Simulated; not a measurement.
# Ir3Ru2: a closer look at a trial structure, part 3 of 3

The task, for Ir3Ru2: compute bands, density of states and charges, tighten the relaxation and test it by its phonons.

DFT PBE, scalar-relativistic, plane waves, PAW.

### 6 Phonons on a q mesh

Contents of input.yaml:

```yaml
crystal:
  lattice:
    - [2.7406201959, 0.0, 0.0]
    - [-1.3703100979, 2.3734467118, 0.0]
    - [0.0, 0.0, 21.9197670636]
  atoms:
    - { symbol: Ru, position: [0.3333333333, 0.6666666667, 0.151229825] }
    - { symbol: Ru, position: [0.3333333333, 0.6666666667, 0.7529860214] }
    - { symbol: Ru, position: [0.6666666667, 0.3333333333, 0.2470139786] }
    - { symbol: Ru, position: [0.6666666667, 0.3333333333, 0.848770175] }
    - { symbol: Ir, position: [0.3333333333, 0.6666666667, 0.9481677989] }
    - { symbol: Ir, position: [0.3333333333, 0.6666666667, 0.3462346853] }
    - { symbol: Ir, position: [0.3333333333, 0.6666666667, 0.5509924327] }
    - { symbol: Ir, position: [0.6666666667, 0.3333333333, 0.0518322011] }
    - { symbol: Ir, position: [0.6666666667, 0.3333333333, 0.4490075673] }
    - { symbol: Ir, position: [0.6666666667, 0.3333333333, 0.6537653147] }
basis:
  ecutwfc: 420
kpoints:
  mp_grid: { grid: [18, 18, 2] }
hamiltonian:
  xc: pbe
scf:
  occupations: { method: fermi_dirac, width: 0.15 }
output:
  eigenvalues: true
phonons:
  method: dfpt
  eigenvectors: true
  qmesh: [3, 3, 1]
  temperatures: { t_max: 1000, t_step: 100 }
  qpath:
    path:
      - [[0.0, 0.0, 0.0], [0.5, 0.0, 0.0], [0.33333333, 0.33333333, 0.0], [0.0, 0.0, 0.0], [0.0, 0.0, 0.5], [0.5, 0.0, 0.5], [0.33333333, 0.33333333, 0.5], [0.0, 0.0, 0.5]]
      - [[0.5, 0.0, 0.5], [0.5, 0.0, 0.0]]
      - [[0.33333333, 0.33333333, 0.5], [0.33333333, 0.33333333, 0.0]]
    npoints: 8
```

Started as:

```bash
dft run input.yaml --threads 4 --pin off --max-ram 8192MiB --backend cpu --events-out ev --progress --plain --runs-dir out
```

Standard output:

```text
Warning: RAYON_NUM_THREADS=4 ignored (pool sized by the plan → 4); use --threads N
band count auto-derived: 101 (N_el = 166.0; filled up to band 83; 100 by the electrons, moments and atoms)
Engine: dft, aarch64-unknown-linux-gnu
Pseudopotentials: kind: paw
Pseudopotential: Ru, paw, valence charge 16, recommended cutoff 420 eV (normal), Ru.paw
Pseudopotential: Ir, paw, valence charge 17, recommended cutoff 420 eV (normal), Ir.paw
Functional definition: PBE
  parameter kappa = 0.804
  parameter beta = 0.06672455060314922
  exchange = pbe_x(kappa = kappa, mu = beta*pi^2/3)
  correlation = pbe_c(beta = beta)
Crystal: 10 atoms, lattice volume = 142.582 Å³
Basis set: ecut = 420 eV, 2791 PW (Γ), exchange–correlation on 40×40×300 points (8 copies of the dense FFT grid, shifted against one another)
Bands: 101, of which v1, the nominal top of the filled ones, is band 83 counted from 1 (82 counted from 0)
Symmetry: 12 space group operations
k-points: 74 of 648
Non-local potential: Ru, projectors of the file, l = 0: 3, l = 1: 2, l = 2: 2, l = 3: 1
Non-local potential: Ir, projectors of the file, l = 0: 3, l = 1: 2, l = 2: 2, l = 3: 1
PAW form: soft (Blöchl's): semilocal exchange-correlation on the pseudo side does not see the compensation charge
PAW one-centre angular grid: Ru, 590 points (default); XC on 64 Gauss nodes
PAW one-centre angular grid: Ir, 590 points (default); XC on 64 Gauss nodes
Initial density: superposition of atomic densities (neutral atoms: chi_scale 0, normalization atom), corrected by the library's trained network
Initial wavefunctions: pseudopotential atomic-orbital guess
Functional: x = pbe(κ = 0.804, μ = 0.2195149727645171), c = pbe(β = 0.06672455060314922)
SCF iter   1: F=—  HF=-95126.983347 eV  |F-HF|=—  |Δ(HF+E_count)|=         —  Δρ=9.57e-3  dr2=6.42e-1  ethr=1.77e-3  ⟨swp⟩=4.9  Hψ=23190  notcnv=0  defer=20
preconditioner: auto → Kerker (q_TF=auto, 2.798 Å⁻¹)  [metal: Δε(μ)=0.006 eV  Ē_g=6.292 eV  σ=0.150 eV  W_gap=0.01  n_scr=60 (ndim 8)  ℏωp=28.8 eV  f_vac=0.000  D(μ)=10.04/eV (n_scr^D=126)]
SCF iter   2: F=—  HF=-95126.994092 eV  |F-HF|=—  |Δ(HF+E_count)|=   1.07e-2  Δρ=5.53e-3  dr2=2.53e-1  ethr=3.87e-4  ⟨swp⟩=1.0  Hψ=8658  notcnv=0  defer=20
SCF iter   3: F=—  HF=-95126.995320 eV  |F-HF|=—  |Δ(HF+E_count)|=   1.23e-3  Δρ=6.91e-4  dr2=5.85e-3  ethr=1.53e-4  ⟨swp⟩=1.0  Hψ=7433  notcnv=0  defer=20
SCF iter   4: F=—  HF=-95126.994973 eV  |F-HF|=—  |Δ(HF+E_count)|=   3.48e-4  Δρ=2.37e-4  dr2=9.43e-4  ethr=3.53e-6  ⟨swp⟩=1.1  Hψ=7439  notcnv=0  defer=20
SCF iter   5: F=—  HF=-95126.994958 eV  |F-HF|=—  |Δ(HF+E_count)|=   1.41e-5  Δρ=9.45e-5  dr2=1.96e-5  ethr=5.68e-7  ⟨swp⟩=1.0  Hψ=7433  notcnv=0  defer=20
SCF iter   6: F=—  HF=-95126.994963 eV  |F-HF|=—  |Δ(HF+E_count)|=   4.58e-6  Δρ=2.09e-5  dr2=2.20e-6  ethr=1.18e-8  ⟨swp⟩=2.1  Hψ=12808  notcnv=0  defer=20
SCF iter   7: F=—  HF=-95126.994962 eV  |F-HF|=—  |Δ(HF+E_count)|=   1.26e-6  Δρ=4.88e-6  dr2=1.06e-7  ethr=1.32e-9  ⟨swp⟩=1.1  Hψ=7444  notcnv=0  defer=20
SCF iter   8: F=—  HF=-95126.994962 eV  |F-HF|=—  |Δ(HF+E_count)|=   3.22e-9  Δρ=1.34e-6  dr2=1.24e-8  ethr=6.39e-11  ⟨swp⟩=1.4  Hψ=7672  notcnv=0  defer=20
SCF iter   9: F=—  HF=-95126.994962 eV  |F-HF|=—  |Δ(HF+E_count)|=  7.13e-10  Δρ=2.73e-7  dr2=6.02e-10  ethr=7.44e-12  ⟨swp⟩=1.2  Hψ=7458  notcnv=0  defer=20
SCF iter  10: F=—  HF=-95126.994962 eV  |F-HF|=—  |Δ(HF+E_count)|=    0.00e0  Δρ=7.01e-8  dr2=2.21e-11  ethr=1.00e-12  ⟨swp⟩=1.1  Hψ=7477  notcnv=0  defer=20
SCF iter  11: F=-95126.994962 eV  HF=-95126.994962 eV  |F-HF|=0.00e0  |Δ(HF+E_count)|=    0.00e0  Δρ=2.83e-8  dr2=5.96e-12  ethr=1.00e-12  ⟨swp⟩=6.5  Hψ=29964  notcnv=0
SCF 1 converged in 11 iterations: F = -95126.994962 eV  dr2 = 5.96e-12
phonons: the bands overlap, so this run is a metal and interpolates without the dipole-dipole term. If the crystal is really an insulator or semiconductor, its LO-TO splitting is missing
NSCF: frozen V_eff on 74 k-points
NSCF: frozen V_eff on 182 k-points
DFPT response loops at q = (0, 0, 0) (fractional): preconditioner auto → Kerker (q_TF=auto, 2.798 Å⁻¹) (partly filled bands, converged f_vac=0.000); β = 1.00, the filter's whole step (`scf.mixing.beta` (0.50) is not read by the response loops under this deck's `scf.mixing.preconditioner`; to damp them name `kerker` or `kerker_dos`, under which they read `scf.mixing.beta`, and type it under 1.00, their step now; both keys bind the ground state too); Broyden in place of MSR1
NSCF: frozen V_eff on 684 k-points
DFPT response loops at q = (0, 0.3333333333333333, 0) (fractional): mixed as the last ones told, above
phonons.qmesh, q = [0.0000, 0.3333, 0.0000]: its response loops start from zero, take more passes and end by a threshold: the memory limit or budget leaves too little room for the subspace of the ground state's own states beside the solves, or none could be made (phonons.method)
```

Run time: 50 min. Hardware: 4 threads of Arm Neoverse V2, shared host.

It was stopped at the time limit.

### 7 Linear response at Γ

Changes to input.yaml since step 6:

```diff
@@ -29,9 +29 @@
   eigenvectors: true
-  qmesh: [3, 3, 1]
-  temperatures: { t_max: 1000, t_step: 100 }
-  qpath:
-    path:
-      - [[0.0, 0.0, 0.0], [0.5, 0.0, 0.0], [0.33333333, 0.33333333, 0.0], [0.0, 0.0, 0.0], [0.0, 0.0, 0.5], [0.5, 0.0, 0.5], [0.33333333, 0.33333333, 0.5], [0.0, 0.0, 0.5]]
-      - [[0.5, 0.0, 0.5], [0.5, 0.0, 0.0]]
-      - [[0.33333333, 0.33333333, 0.5], [0.33333333, 0.33333333, 0.0]]
-    npoints: 8
```

Started as:

```bash
dft run input.yaml --threads 4 --pin off --max-ram 8192MiB --backend cpu --events-out ev --progress --plain --runs-dir out
```

Standard output:

```text
Warning: RAYON_NUM_THREADS=4 ignored (pool sized by the plan → 4); use --threads N
band count auto-derived: 101 (N_el = 166.0; filled up to band 83; 100 by the electrons, moments and atoms)
[... 9 set-up lines as earlier in the session ...]
Crystal: 10 atoms, lattice volume = 142.582 Å³
Basis set: ecut = 420 eV, 2791 PW (Γ), exchange–correlation on 40×40×300 points (8 copies of the dense FFT grid, shifted against one another)
Bands: 101, of which v1, the nominal top of the filled ones, is band 83 counted from 1 (82 counted from 0)
[... 1 set-up line as earlier in the session ...]
k-points: 182 of 648 (irreducible under 2 space group operations, time reversal used)
[... 8 set-up lines as earlier in the session ...]
SCF iter   1: F=—  HF=-95126.983672 eV  |F-HF|=—  |Δ(HF+E_count)|=         —  Δρ=9.57e-3  dr2=6.42e-1  ethr=1.77e-3  ⟨swp⟩=5.0  Hψ=57409  notcnv=0  defer=46
preconditioner: auto → Kerker (q_TF=auto, 2.798 Å⁻¹)  [metal: Δε(μ)=0.006 eV  Ē_g=6.292 eV  σ=0.150 eV  W_gap=0.01  n_scr=60 (ndim 8)  ℏωp=28.8 eV  f_vac=0.000  D(μ)=10.04/eV (n_scr^D=126)]
SCF iter   2: F=—  HF=-95126.994118 eV  |F-HF|=—  |Δ(HF+E_count)|=   1.04e-2  Δρ=5.53e-3  dr2=2.53e-1  ethr=3.87e-4  ⟨swp⟩=1.0  Hψ=21294  notcnv=0  defer=47
SCF iter   3: F=—  HF=-95126.995331 eV  |F-HF|=—  |Δ(HF+E_count)|=   1.21e-3  Δρ=6.91e-4  dr2=5.81e-3  ethr=1.53e-4  ⟨swp⟩=1.0  Hψ=18290  notcnv=0  defer=47
SCF iter   4: F=—  HF=-95126.994984 eV  |F-HF|=—  |Δ(HF+E_count)|=   3.48e-4  Δρ=2.40e-4  dr2=9.62e-4  ethr=3.50e-6  ⟨swp⟩=1.0  Hψ=18299  notcnv=0  defer=47
SCF iter   5: F=—  HF=-95126.994966 eV  |F-HF|=—  |Δ(HF+E_count)|=   1.74e-5  Δρ=9.65e-5  dr2=2.09e-5  ethr=5.80e-7  ⟨swp⟩=1.0  Hψ=18290  notcnv=0  defer=47
SCF iter   6: F=—  HF=-95126.994964 eV  |F-HF|=—  |Δ(HF+E_count)|=   1.69e-6  Δρ=2.11e-5  dr2=2.23e-6  ethr=1.26e-8  ⟨swp⟩=2.1  Hψ=31133  notcnv=0  defer=47
SCF iter   7: F=—  HF=-95126.994962 eV  |F-HF|=—  |Δ(HF+E_count)|=   2.59e-6  Δρ=4.97e-6  dr2=1.09e-7  ethr=1.34e-9  ⟨swp⟩=1.0  Hψ=18306  notcnv=0  defer=47
SCF iter   8: F=—  HF=-95126.994962 eV  |F-HF|=—  |Δ(HF+E_count)|=   3.14e-9  Δρ=1.35e-6  dr2=1.23e-8  ethr=6.58e-11  ⟨swp⟩=1.5  Hψ=18775  notcnv=0  defer=47
SCF iter   9: F=—  HF=-95126.994962 eV  |F-HF|=—  |Δ(HF+E_count)|=  6.84e-10  Δρ=2.71e-7  dr2=6.15e-10  ethr=7.43e-12  ⟨swp⟩=1.2  Hψ=18342  notcnv=0  defer=47
SCF iter  10: F=—  HF=-95126.994962 eV  |F-HF|=—  |Δ(HF+E_count)|=  2.91e-11  Δρ=7.08e-8  dr2=2.18e-11  ethr=1.00e-12  ⟨swp⟩=1.2  Hψ=18365  notcnv=0  defer=47
SCF iter  11: F=-95126.994962 eV  HF=-95126.994962 eV  |F-HF|=0.00e0  |Δ(HF+E_count)|=  2.91e-11  Δρ=2.90e-8  dr2=6.50e-12  ethr=1.00e-12  ⟨swp⟩=6.5  Hψ=73533  notcnv=0
SCF 1 converged in 11 iterations: F = -95126.994962 eV  dr2 = 6.50e-12
DFPT response loops at Γ: preconditioner auto → Kerker (q_TF=auto, 2.798 Å⁻¹) (partly filled bands, converged f_vac=0.000); β = 1.00, the filter's whole step (`scf.mixing.beta` (0.50) is not read by the response loops under this deck's `scf.mixing.preconditioner`; to damp them name `kerker` or `kerker_dos`, under which they read `scf.mixing.beta`, and type it under 1.00, their step now; both keys bind the ground state too); Broyden in place of MSR1
the response loops of the zone centre start from zero, take more passes and end by a threshold: the memory limit or budget leaves too little room for the subspace of the ground state's own states beside the solves, or none could be made (phonons.method)
```

It took 17 min on 4 threads of Arm Neoverse V2, shared host.

The run hit its time limit, so its numbers aren't used.

### 8 What came out

The summary covers parts 1 to 3.

| quantity | value |
| --- | --- |
| gap | none (metal) |
| states at the Fermi level | 10.51 per eV per cell |
| Bader charges | Ru +0.12, Ir -0.12 to -0.01 e |

**Reading.** It comes out metallic. Of the projected weight within 0.25 eV of the Fermi level, the largest part is Ir 5d (62 %) and Ru 4d (35 %). Charge transfer between the atoms is small (Bader charges up to 0.1 e). These runs have no spin-orbit coupling; with Ir it would split and shift bands.
